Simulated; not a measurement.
**Si2H4O + H2O: a complex and its separated parts**

Aim: how far the complex at one end of a reaction step lies below its separated, relaxed parts, level by level.

The runs use an electronic-structure code, Gaussian basis; PBE0-D4/def2-TZVP structures, single points in def2-TZVPP, no counterpoise correction.

Levels: SPW92, PBE-D4, BLYP-D4, r2SCAN-D4, B97M-V, PBE0-D4, B3LYP-D4, r2SCAN0-D4, BHLYP-D4, CAM-B3LYP-D4, wB97X-V, wB97M-V, B2PLYP, PBE-QIDH, RPA on PBE, Hartree-Fock, MP2, CCSD, CCSD(T).

Cores are frozen in the correlated methods. B3LYP uses VWN-RPA correlation. B2PLYP carries no dispersion term here.

56 further runs of the same task are left out: 56 set aside as unsound or not needed.

## (1) The system as given

The complex: 10 atoms, charge 0, spin multiplicity 1.

Atoms are counted from 1 here; the program's logs count them from 0.

Bond lengths: Si1–O2 1.989 Å, Si1–O3 1.539 Å, Si1–H5 1.501 Å, Si1–Si6 2.349 Å, O2–H4 0.981 Å, O2–H7 0.966 Å, Si6–H8 1.491 Å, Si6–H9 1.488 Å, Si6–H10 1.486 Å. Angles: O2–Si1–O3 94.0°, O2–Si1–H5 95.3°, O2–Si1–Si6 101.4°, O3–Si1–H5 122.3°, O3–Si1–Si6 122.3°, H5–Si1–Si6 111.1°, Si1–O2–H4 88.9°, Si1–O2–H7 115.5°, H4–O2–H7 108.1°, Si1–Si6–H8 110.4°, Si1–Si6–H9 109.4°, Si1–Si6–H10 110.4°, H8–Si6–H9 108.2°, H8–Si6–H10 109.0°, H9–Si6–H10 109.3°.

As a file:

```xyz
10
H6O2Si2
Si   -0.7327   -0.1053   -0.5283
O     0.7109    1.0407   -1.2761
O    -0.7525   -1.0560   -1.7378
H     0.7202    0.4747   -2.0777
H    -1.7247    1.0100   -0.3669
Si    0.1905   -0.7240    1.5408
H     0.4417    1.9303   -1.5392
H     0.4894    0.4857    2.3591
H    -0.7877   -1.5608    2.2869
H     1.4449   -1.4952    1.3392
```

Its parts: Si2H4O holds atoms 1, 3, 5, 6, 8, 9, 10; H2O holds atoms 2, 4, 7. Each part counts its atoms afresh in its own runs.

## (2) Relaxing Si2H4O alone

Input file relax-a/in.yaml:

```yaml
crystal:
  periodic: [false, false, false]
  atoms:
    - {symbol: Si, position_ang: [-0.732727, -0.105292, -0.528275]}
    - {symbol: O, position_ang: [-0.752494, -1.056024, -1.737764]}
    - {symbol: H, position_ang: [-1.724728, 1.009967, -0.366850]}
    - {symbol: Si, position_ang: [0.190544, -0.723986, 1.540825]}
    - {symbol: H, position_ang: [0.489380, 0.485748, 2.359063]}
    - {symbol: H, position_ang: [-0.787694, -1.560782, 2.286902]}
    - {symbol: H, position_ang: [1.444878, -1.495159, 1.339229]}
basis:
  gaussian: {orbitals: def2-TZVP}
hamiltonian: {xc: pbe0, dispersion: d4}
relax: {f_tol: 0.005, max_steps: 200}
```

Run with:

```
$ dft run in.yaml --threads 4 --pin off --events-out ev --progress --plain --max-ram 9574MiB
```

Further steps of the session: Relaxing H2O alone; SPW92/def2-TZVPP; PBE-D4/def2-TZVPP; BLYP-D4/def2-TZVPP; r2SCAN-D4/def2-TZVPP; B97M-V/def2-TZVPP; PBE0-D4/def2-TZVPP; B3LYP-D4/def2-TZVPP; r2SCAN0-D4/def2-TZVPP; BHLYP-D4/def2-TZVPP; CAM-B3LYP-D4/def2-TZVPP; wB97X-V/def2-TZVPP; wB97M-V/def2-TZVPP; B2PLYP/def2-TZVPP; PBE-QIDH/def2-TZVPP; RPA on PBE/def2-TZVPP; CCSD(T)/def2-TZVPP; Vibrations of Si2H4O; Vibrations of H2O.

**Question.** What will these runs give? Wanted: complex less parts, CCSD(T)/def2-TZVPP; with zero-point energy; largest T1 diagnostic.

The runs gave:

| quantity | value |
| --- | --- |
| complex less parts, CCSD(T)/def2-TZVPP | -70.6 kJ/mol |
| with zero-point energy | -58.4 kJ/mol |
| largest T1 diagnostic | 0.021 |

In words: At CCSD(T) the complex lies 70.6 kJ/mol below its parts. Among the functionals B3LYP-D4 lands nearest to CCSD(T) (-1.5 kJ/mol) and SPW92 farthest (-40.2 kJ/mol). Mean unsigned error by rung: LDA 40.2, GGA 6.5, meta-GGA 10.5, hybrid 10.5, range-separated hybrid 11.3, double hybrid 7.5 kJ/mol. PBE-D4 gives a relative energy 6.5 kJ/mol too low, outside chemical accuracy (1 kcal/mol, 4.2 kJ/mol). No counterpoise was applied, and triple zeta lacks some correlation, so the CCSD(T) reference has a basis error of its own, and close matches with it are partly luck.

Timing: 122 of the runs behind this (inputs of 3 to 10 atoms) took 0.1 to 51 s of wall time each (median 1.1 s), on 4 threads of Intel Xeon Platinum 8488C. Of these: BLYP-D4/def2-TZVPP (5 runs, 3 to 10 atoms), 0.1 to 0.9 s each; BHLYP-D4/def2-TZVPP (5 runs, 3 to 10 atoms), 0.15 to 1.1 s each; CAM-B3LYP-D4/def2-TZVPP (5 runs, 3 to 10 atoms), 0.15 to 1.4 s each; B97M-V/def2-TZVPP (5 runs, 3 to 10 atoms), 0.25 to 3 s each; PBE0-D4/def2-TZVP relaxation (2 runs, 3 to 7 atoms), 0.45 to 11 s each; PBE0-D4/def2-TZVP vibrational analysis (5 runs, 3 to 10 atoms), 0.7 to 51 s each. This isn't a like-for-like benchmark. The hosts were shared, so the times are rough. The program was a development build.
